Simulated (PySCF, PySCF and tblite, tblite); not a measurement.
# C₂H₈Cl₂OSi₂: telling isomers apart by computed NMR

Can the signals of one isomer of C₂H₈Cl₂OSi₂ be assigned among several candidates?

Programs: PySCF 2.14.0 with density-fitted response routines of our own, and tblite 0.8.0. All values are computed, except where a source is named. Atoms count from 0 throughout.

## 1. The starting structure

15 atoms, charge 0, multiplicity 1; geometry from: MMFF94s geometry. This is the first candidate.

Bonds of the start (Å): C0–H7 1.09, C0–H8 1.09, C0–H9 1.10, C0–Si1 1.86, C5–H12 1.10, C5–H13 1.09, C5–H14 1.10, O3–Si4 1.66, Si1–Cl2 2.04, Si1–H10 1.48, Si1–O3 1.65, Si4–C5 1.85, Si4–Cl6 2.05, Si4–H11 1.48.

## 2. GFN2-xTB relaxation, isomer A, conformer 1

The job: settings as JSON, then the geometry in Å.

```
{"job": {"xc": "GFN2-xTB", "basis": "xTB", "kind": "relax"}, "charge": 0, "multiplicity": 1}
C      2.652600    -0.202600     0.019400
Si     1.351700     0.745700    -0.913800
Cl     1.635400     0.440500    -2.909800
O     -0.195100     0.267500    -0.610200
Si    -1.194500    -0.066100     0.678700
C     -2.889200    -0.602300     0.175400
Cl    -1.319600     1.663500     1.764700
H      2.578300    -1.269400    -0.171800
H      3.656200     0.119200    -0.260700
H      2.538400    -0.054700     1.104600
H      1.483100     2.195200    -0.662500
H     -0.551500    -1.080400     1.542500
H     -3.521400    -0.782000     1.062800
H     -2.845700    -1.529700    -0.405000
H     -3.383200     0.163600    -0.436200
```

Run with:

```
$ OMP_NUM_THREADS=1 python ens_run.py task.json out
```

The driver reads the study from task.json and runs its stages one after another.

Log:

```text
step      E/eV     max force
  0    -685.09673    1.573
  1    -685.16856    0.477
  2    -685.18612    0.356
  3    -685.19822    0.277
  4    -685.20552    0.278
  5    -685.21307    0.207
  6    -685.21884    0.239
  7    -685.22393    0.184
  8    -685.22770    0.148
  9    -685.23040    0.141
 10    -685.23241    0.133
 11    -685.23455    0.138
 12    -685.23745    0.136
 13    -685.24093    0.152
 14    -685.24376    0.133
 15    -685.24538    0.091
 16    -685.24656    0.090
 17    -685.24815    0.115
 18    -685.25017    0.123
 19    -685.25203    0.122
 20    -685.25354    0.103
 21    -685.25525    0.135
 22    -685.25766    0.164
 23    -685.26048    0.156
 24    -685.26256    0.102
 25    -685.26346    0.070
 26    -685.26392    0.073
 27    -685.26454    0.068
 28    -685.26528    0.065
 29    -685.26588    0.052
 30    -685.26622    0.042
 31    -685.26651    0.048
 32    -685.26697    0.064
 33    -685.26778    0.096
 34    -685.26896    0.105
 35    -685.27018    0.085
 36    -685.27102    0.086
 37    -685.27154    0.064
 38    -685.27194    0.051
 39    -685.27243    0.061
 40    -685.27311    0.064
 41    -685.27406    0.076
 42    -685.27519    0.087
 43    -685.27616    0.077
 44    -685.27689    0.060
 45    -685.27755    0.063
 46    -685.27833    0.075
 47    -685.27935    0.082
 48    -685.28038    0.079
 49    -685.28113    0.056
 50    -685.28161    0.050
 51    -685.28202    0.059
 52    -685.28252    0.054
 53    -685.28309    0.085
 54    -685.28374    0.072
 55    -685.28446    0.048
 56    -685.28478    0.042
 57    -685.28529    0.046
 58    -685.28570    0.051
 59    -685.28603    0.063
 60    -685.28645    0.057
 61    -685.28692    0.062
 62    -685.28736    0.061
 63    -685.28787    0.057
 64    -685.28839    0.069
 65    -685.28863    0.085
 66    -685.28917    0.041
 67    -685.28940    0.034
 68    -685.28940    0.034
 69    -685.28948    0.029
 70    -685.28976    0.042
 71    -685.28989    0.047
 72    -685.29018    0.038
 73    -685.29036    0.037
 74    -685.29053    0.033
 75    -685.29068    0.040
 76    -685.29083    0.032
 77    -685.29092    0.021
 78    -685.29097    0.018
 79    -685.29102    0.023
 80    -685.29108    0.028
 81    -685.29117    0.030
 82    -685.29127    0.033
 83    -685.29136    0.027
 84    -685.29146    0.024
 85    -685.29154    0.026
 86    -685.29161    0.019
 87    -685.29169    0.022
 88    -685.29181    0.037
 89    -685.29199    0.048
 90    -685.29224    0.057
 91    -685.29250    0.052
 92    -685.29270    0.034
 93    -685.29288    0.037
 94    -685.29316    0.052
 95    -685.29356    0.062
 96    -685.29394    0.062
 97    -685.29423    0.044
 98    -685.29449    0.045
 99    -685.29481    0.054
100    -685.29524    0.066
101    -685.29571    0.075
102    -685.29609    0.079
103    -685.29650    0.052
104    -685.29688    0.064
105    -685.29733    0.051
106    -685.29772    0.037
107    -685.29797    0.036
108    -685.29802    0.083
109    -685.29832    0.050
110    -685.29850    0.028
111    -685.29875    0.030
112    -685.29896    0.042
113    -685.29920    0.046
114    -685.29940    0.037
115    -685.29954    0.027
116    -685.29966    0.024
117    -685.29978    0.029
118    -685.29989    0.028
119    -685.29997    0.024
120    -685.30006    0.024
121    -685.30019    0.030
122    -685.30036    0.029
123    -685.30049    0.023
124    -685.30056    0.019
125    -685.30061    0.018
126    -685.30069    0.023
127    -685.30082    0.028
128    -685.30099    0.029
129    -685.30111    0.019
130    -685.30118    0.017
131    -685.30121    0.018
132    -685.30126    0.017
133    -685.30133    0.020
134    -685.30143    0.022
135    -685.30156    0.028
136    -685.30167    0.026
137    -685.30178    0.028
138    -685.30190    0.028
139    -685.30210    0.035
140    -685.30240    0.038
141    -685.30272    0.033
142    -685.30295    0.026
143    -685.30308    0.029
144    -685.30318    0.029
145    -685.30331    0.026
146    -685.30345    0.023
147    -685.30358    0.026
148    -685.30370    0.028
149    -685.30385    0.028
150    -685.30406    0.031
151    -685.30427    0.024
152    -685.30438    0.021
153    -685.30443    0.018
154    -685.30446    0.019
155    -685.30450    0.018
156    -685.30456    0.016
157    -685.30463    0.018
158    -685.30467    0.020
159    -685.30470    0.013
160    -685.30472    0.010
161    -685.30473    0.007
162    -685.30474    0.007
163    -685.30475    0.007
164    -685.30476    0.006
165    -685.30477    0.006
166    -685.30477    0.004
167    -685.30478    0.005
168    -685.30479    0.005
169    -685.30479    0.006
170    -685.30480    0.005
171    -685.30480    0.004
```

The energy fell by 0.208 eV, and the atoms moved 0.72 Å (root mean square).

**GFN2-xTB relaxation, isomer A, conformer 2**

The job: settings as JSON, then the geometry in Å.

```
{"job": {"xc": "GFN2-xTB", "basis": "xTB", "kind": "relax"}, "charge": 0, "multiplicity": 1}
C      2.530200     0.211400    -1.008000
Si     1.612900    -0.522800     0.405900
Cl     1.961100     0.590100     2.101400
O     -0.023900    -0.592600     0.231600
Si    -1.287200     0.352300    -0.225700
C     -2.935800    -0.246300     0.335800
Cl    -1.237400     0.353200    -2.285700
H      2.201700     1.245600    -1.196400
H      3.605200     0.236600    -0.821800
H      2.353900    -0.363600    -1.918400
H      2.126400    -1.889500     0.705700
H     -1.050900     1.748600     0.199100
H     -3.133200    -1.262800    -0.000100
H     -3.734700     0.393000    -0.033100
H     -2.992700    -0.245200     1.433200
```

Log:

```text
step      E/eV     max force
  0    -685.06927    1.877
  1    -685.16821    0.641
  2    -685.19128    0.364
  3    -685.20289    0.358
  4    -685.21049    0.343
  5    -685.22202    0.286
  6    -685.23135    0.348
  7    -685.23965    0.271
  8    -685.24564    0.168
  9    -685.25044    0.137
 10    -685.25383    0.143
 11    -685.25655    0.136
 12    -685.25931    0.132
 13    -685.26220    0.145
 14    -685.26467    0.120
 15    -685.26627    0.086
 16    -685.26749    0.096
 17    -685.26926    0.117
 18    -685.27195    0.127
 19    -685.27497    0.117
 20    -685.27733    0.130
 21    -685.27932    0.125
 22    -685.28154    0.122
 23    -685.28405    0.122
 24    -685.28624    0.104
 25    -685.28742    0.069
 26    -685.28801    0.054
 27    -685.28864    0.085
 28    -685.28947    0.101
 29    -685.29028    0.079
 30    -685.29085    0.064
 31    -685.29124    0.067
 32    -685.29168    0.060
 33    -685.29229    0.068
 34    -685.29305    0.064
 35    -685.29378    0.055
 36    -685.29433    0.055
 37    -685.29474    0.054
 38    -685.29509    0.051
 39    -685.29545    0.043
 40    -685.29588    0.053
 41    -685.29634    0.051
 42    -685.29676    0.050
 43    -685.29708    0.050
 44    -685.29734    0.048
 45    -685.29762    0.041
 46    -685.29792    0.049
 47    -685.29824    0.047
 48    -685.29851    0.037
 49    -685.29851    0.037
 50    -685.29862    0.034
 51    -685.29898    0.037
 52    -685.29911    0.041
 53    -685.29932    0.029
 54    -685.29942    0.027
 55    -685.29955    0.027
 56    -685.29970    0.036
 57    -685.29987    0.038
 58    -685.30002    0.025
 59    -685.30013    0.026
 60    -685.30023    0.025
 61    -685.30034    0.026
 62    -685.30046    0.026
 63    -685.30058    0.033
 64    -685.30068    0.028
 65    -685.30076    0.024
 66    -685.30082    0.023
 67    -685.30088    0.020
 68    -685.30095    0.024
 69    -685.30104    0.030
 70    -685.30113    0.027
 71    -685.30120    0.019
 72    -685.30126    0.018
 73    -685.30132    0.028
 74    -685.30142    0.037
 75    -685.30154    0.032
 76    -685.30166    0.027
 77    -685.30176    0.020
 78    -685.30184    0.024
 79    -685.30191    0.026
 80    -685.30199    0.023
 81    -685.30207    0.027
 82    -685.30216    0.028
 83    -685.30225    0.030
 84    -685.30234    0.027
 85    -685.30242    0.026
 86    -685.30248    0.023
 87    -685.30256    0.031
 88    -685.30265    0.033
 89    -685.30274    0.028
 90    -685.30282    0.028
 91    -685.30293    0.032
 92    -685.30308    0.053
 93    -685.30327    0.055
 94    -685.30340    0.031
 95    -685.30349    0.026
 96    -685.30356    0.026
 97    -685.30369    0.053
 98    -685.30388    0.072
 99    -685.30402    0.068
100    -685.30421    0.034
101    -685.30428    0.017
102    -685.30432    0.016
103    -685.30435    0.018
104    -685.30437    0.011
105    -685.30438    0.008
106    -685.30439    0.007
107    -685.30440    0.012
108    -685.30441    0.013
109    -685.30442    0.007
110    -685.30443    0.006
111    -685.30443    0.006
112    -685.30444    0.009
113    -685.30445    0.007
114    -685.30445    0.004
115    -685.30445    0.004
```

The energy fell by 0.235 eV, and the atoms moved 0.29 Å (root mean square).

GFN2-xTB relaxation, isomer A, conformer 3:

The job: settings as JSON, then the geometry in Å.

```
{"job": {"xc": "GFN2-xTB", "basis": "xTB", "kind": "relax"}, "charge": 0, "multiplicity": 1}
C     -2.018900     0.846900     0.436800
Si    -1.560200    -0.838500    -0.129200
Cl    -2.850300    -1.469400    -1.564300
O     -0.053100    -0.924600    -0.806400
Si     1.530200    -0.826400    -0.334700
C      2.053300     0.873300     0.140700
Cl     2.622200    -1.429600    -1.967000
H     -1.352600     1.212100     1.231000
H     -1.975200     1.565300    -0.385200
H     -3.050800     0.866500     0.840700
H     -1.649400    -1.807900     1.002000
H      1.790400    -1.789100     0.757000
H      1.500500     1.225600     1.030600
H      1.889000     1.590800    -0.667400
H      3.120500     0.913000     0.393600
```

Log:

```text
step      E/eV     max force
  0    -685.01708    1.936
  1    -685.14188    0.543
  2    -685.16121    0.418
  3    -685.17415    0.282
  4    -685.18103    0.284
  5    -685.19061    0.229
  6    -685.19662    0.256
  7    -685.20229    0.188
  8    -685.20645    0.146
  9    -685.20963    0.155
 10    -685.21190    0.128
 11    -685.21423    0.106
 12    -685.21735    0.138
 13    -685.22096    0.141
 14    -685.22371    0.100
 15    -685.22514    0.077
 16    -685.22616    0.073
 17    -685.22755    0.104
 18    -685.22908    0.102
 19    -685.23013    0.077
 20    -685.23071    0.051
 21    -685.23124    0.062
 22    -685.23208    0.086
 23    -685.23339    0.105
 24    -685.23495    0.105
 25    -685.23639    0.108
 26    -685.23792    0.121
 27    -685.24009    0.131
 28    -685.24295    0.143
 29    -685.24570    0.124
 30    -685.24774    0.103
 31    -685.24923    0.096
 32    -685.25084    0.113
 33    -685.25312    0.163
 34    -685.25584    0.176
 35    -685.25626    0.212
 36    -685.25943    0.099
 37    -685.26042    0.078
 38    -685.26232    0.112
 39    -685.26347    0.115
 40    -685.26668    0.135
 41    -685.26929    0.153
 42    -685.27118    0.104
 43    -685.27103    0.095
 44    -685.27209    0.045
 45    -685.27233    0.039
 46    -685.27233    0.039
 47    -685.27248    0.039
 48    -685.27319    0.046
 49    -685.27335    0.040
 50    -685.27360    0.027
 51    -685.27372    0.028
 52    -685.27390    0.037
 53    -685.27403    0.031
 54    -685.27411    0.021
 55    -685.27417    0.022
 56    -685.27424    0.025
 57    -685.27434    0.035
 58    -685.27450    0.037
 59    -685.27471    0.034
 60    -685.27498    0.040
 61    -685.27525    0.034
 62    -685.27549    0.040
 63    -685.27575    0.046
 64    -685.27611    0.051
 65    -685.27663    0.067
 66    -685.27730    0.069
 67    -685.27804    0.087
 68    -685.27879    0.087
 69    -685.27962    0.072
 70    -685.28066    0.079
 71    -685.28173    0.088
 72    -685.28135    0.136
 73    -685.28221    0.095
 74    -685.28272    0.032
 75    -685.28290    0.031
 76    -685.28313    0.034
 77    -685.28325    0.029
 78    -685.28345    0.026
 79    -685.28353    0.021
 80    -685.28360    0.020
 81    -685.28364    0.022
 82    -685.28372    0.023
 83    -685.28381    0.019
 84    -685.28387    0.017
 85    -685.28391    0.011
 86    -685.28392    0.010
 87    -685.28394    0.010
 88    -685.28396    0.014
 89    -685.28398    0.014
 90    -685.28399    0.008
 91    -685.28399    0.005
 92    -685.28400    0.007
 93    -685.28400    0.006
 94    -685.28401    0.006
 95    -685.28401    0.005
 96    -685.28402    0.005
 97    -685.28402    0.006
 98    -685.28402    0.007
 99    -685.28403    0.007
100    -685.28404    0.005
101    -685.28404    0.005
102    -685.28404    0.006
103    -685.28405    0.007
104    -685.28405    0.010
105    -685.28406    0.009
106    -685.28407    0.003
```

Gain 0.267 eV; displacement 0.47 Å root mean square.

## 3. Shieldings, isomer A, conformer 1: PBE0/pcSseg-1

The job: settings as JSON, then the geometry in Å.

```
{"job": {"xc": "PBE0", "basis": "pcSseg-1", "kind": "nmr", "pop": true}, "charge": 0, "multiplicity": 1}
C      2.865702    -0.105690    -0.179060
Si     1.184867     0.585208    -0.704154
Cl     0.574174    -0.266081    -2.422586
O      0.118948     0.181326     0.447988
Si    -1.317105    -0.116120     1.146826
C     -2.645459    -0.407714    -0.169281
Cl    -1.761410     1.505374     2.244832
H      2.837021    -1.187829    -0.072381
H      3.631067     0.132553    -0.911556
H      3.178295     0.310011     0.773959
H      1.131288     2.033751    -0.851353
H     -1.041651    -1.252706     2.014904
H     -3.589070    -0.710585     0.274750
H     -2.340219    -1.186052    -0.862734
H     -2.830863     0.492543    -0.752066
```

Log:

```text
coarse grid: 14720 points
cycle   1  E = -1654.8668346036  dE =  6.884e-01  |g| = 8.495e-01  |ddm| = 3.525e+00
cycle   2  E = -1654.7201324433  dE =  1.467e-01  |g| = 1.232e+00  |ddm| = 1.539e+00
cycle   3  E = -1655.0006419253  dE = -2.805e-01  |g| = 1.634e-01  |ddm| = 1.022e+00
cycle   4  E = -1655.0062132746  dE = -5.571e-03  |g| = 3.115e-02  |ddm| = 1.630e-01
cycle   5  E = -1655.0064301299  dE = -2.169e-04  |g| = 6.022e-03  |ddm| = 2.913e-02
cycle   6  E = -1655.0064382991  dE = -8.169e-06  |g| = 2.289e-03  |ddm| = 8.194e-03
final grid: 123944 points
cycle   7  E = -1655.0541055922  dE = -2.207e-05  |g| = 1.157e-02  |ddm| = 1.870e-02
cycle   8  E = -1655.0540802868  dE =  2.531e-05  |g| = 1.613e-02  |ddm| = 1.847e-02
cycle   9  E = -1655.0541326610  dE = -5.237e-05  |g| = 1.695e-03  |ddm| = 1.128e-02
cycle  10  E = -1655.0541331862  dE = -5.251e-07  |g| = 3.318e-04  |ddm| = 1.440e-03
cycle  11  E = -1655.0541332085  dE = -2.232e-08  |g| = 3.826e-05  |ddm| = 2.814e-04
cycle  12  E = -1655.0541332088  dE = -2.860e-10  |g| = 1.096e-05  |ddm| = 5.177e-05
converged SCF energy = -1655.0541332088

GIAO shielding tensors (ppm)
atom      isotropic    diamagn.    paramagn.     s11        s22        s33       span
  0 C      181.077     254.579     -73.502    171.122    177.026    195.084     23.962
  1 Si     359.128     880.660    -521.532    327.492    357.453    392.439     64.947
  2 Cl     895.266    1150.875    -255.610    764.159    930.553    991.085    226.927
  3 O      231.262     402.355    -171.094    194.825    212.928    286.032     91.208
  4 Si     356.192     879.876    -523.685    330.357    354.872    383.347     52.990
  5 C      180.784     255.704     -74.920    171.735    177.421    193.194     21.459
  6 Cl     893.202    1148.860    -255.659    759.504    928.146    991.954    232.449
  7 H       31.067      31.476      -0.409     27.284     29.225     36.693      9.409
  8 H       31.513      27.972       3.541     27.024     28.882     38.633     11.609
  9 H       31.172      30.447       0.726     26.539     28.917     38.061     11.522
 10 H       26.126      29.758      -3.632     22.663     24.238     31.477      8.814
 11 H       26.225      29.558      -3.333     22.384     24.318     31.974      9.590
 12 H       31.385      27.952       3.433     26.854     28.510     38.790     11.936
 13 H       31.023      32.749      -1.726     25.882     30.121     37.066     11.184
 14 H       31.050      31.605      -0.555     28.144     28.912     36.093      7.949
```

Run time: 23 s. Hardware: 1 thread of Arm Neoverse V2, shared host; peak memory 1.1 GiB.

Key values: HOMO -8.55 eV, LUMO 0.92 eV; dipole 0.97 D.

## 4. Shieldings, isomer A, conformer 2: PBE0/pcSseg-1

The job: settings as JSON, then the geometry in Å.

```
{"job": {"xc": "PBE0", "basis": "pcSseg-1", "kind": "nmr", "pop": false}, "charge": 0, "multiplicity": 1}
C      2.583613     0.157098    -0.998621
Si     1.561508    -0.450497     0.473944
Cl     2.085964     0.537662     2.142626
O     -0.015714    -0.146254     0.236110
Si    -1.351833     0.580053    -0.324475
C     -2.834618    -0.373294     0.361340
Cl    -1.291046     0.465461    -2.332339
H      2.518222     1.237982    -1.107776
H      3.633500    -0.097802    -0.888333
H      2.230564    -0.285658    -1.925544
H      1.595716    -1.887364     0.707059
H     -1.290721     1.982672     0.066392
H     -2.814355    -1.416908     0.055654
H     -3.769144     0.054291     0.010800
H     -2.846070    -0.349452     1.446750
```

Log:

```text
coarse grid: 14720 points
cycle   1  E = -1654.8662591665  dE =  6.876e-01  |g| = 8.496e-01  |ddm| = 3.523e+00
cycle   2  E = -1654.7197064932  dE =  1.466e-01  |g| = 1.231e+00  |ddm| = 1.539e+00
cycle   3  E = -1655.0001156808  dE = -2.804e-01  |g| = 1.631e-01  |ddm| = 1.021e+00
cycle   4  E = -1655.0056684675  dE = -5.553e-03  |g| = 3.119e-02  |ddm| = 1.629e-01
cycle   5  E = -1655.0058857833  dE = -2.173e-04  |g| = 5.986e-03  |ddm| = 2.911e-02
cycle   6  E = -1655.0058938366  dE = -8.053e-06  |g| = 2.290e-03  |ddm| = 8.155e-03
final grid: 123944 points
cycle   7  E = -1655.0541602450  dE = -2.170e-05  |g| = 1.162e-02  |ddm| = 1.815e-02
cycle   8  E = -1655.0541342835  dE =  2.596e-05  |g| = 1.629e-02  |ddm| = 1.869e-02
cycle   9  E = -1655.0541875077  dE = -5.322e-05  |g| = 1.687e-03  |ddm| = 1.137e-02
cycle  10  E = -1655.0541880300  dE = -5.223e-07  |g| = 3.254e-04  |ddm| = 1.425e-03
cycle  11  E = -1655.0541880515  dE = -2.147e-08  |g| = 3.798e-05  |ddm| = 2.773e-04
cycle  12  E = -1655.0541880517  dE = -2.710e-10  |g| = 1.146e-05  |ddm| = 5.220e-05
converged SCF energy = -1655.0541880517

GIAO shielding tensors (ppm)
atom      isotropic    diamagn.    paramagn.     s11        s22        s33       span
  0 C      180.990     255.449     -74.460    171.758    177.421    193.790     22.032
  1 Si     356.412     880.088    -523.676    331.006    354.526    383.705     52.699
  2 Cl     892.990    1149.315    -256.325    757.637    929.533    991.801    234.164
  3 O      231.434     402.223    -170.789    191.408    211.369    291.524    100.116
  4 Si     359.071     880.599    -521.528    326.571    357.677    392.965     66.394
  5 C      181.133     254.561     -73.428    170.989    177.350    195.060     24.070
  6 Cl     895.554    1150.381    -254.828    760.843    932.295    993.523    232.681
  7 H       31.070      31.645      -0.575     28.072     28.958     36.182      8.110
  8 H       31.385      27.804       3.581     26.830     28.583     38.743     11.914
  9 H       31.059      32.043      -0.984     26.041     29.882     37.254     11.212
 10 H       26.231      29.575      -3.344     22.438     24.276     31.980      9.542
 11 H       26.127      30.110      -3.983     22.682     24.387     31.313      8.630
 12 H       31.047      31.101      -0.054     27.308     29.095     36.739      9.432
 13 H       31.517      27.874       3.643     27.020     28.881     38.650     11.630
 14 H       31.182      30.903       0.279     26.513     29.034     37.998     11.484
```

It took 20 s on 1 thread of Arm Neoverse V2, shared host; peak memory 1.1 GiB.

In short: HOMO -8.54 eV, LUMO 0.93 eV; dipole 0.62 D.

(Part 1 of 4 ends here.)
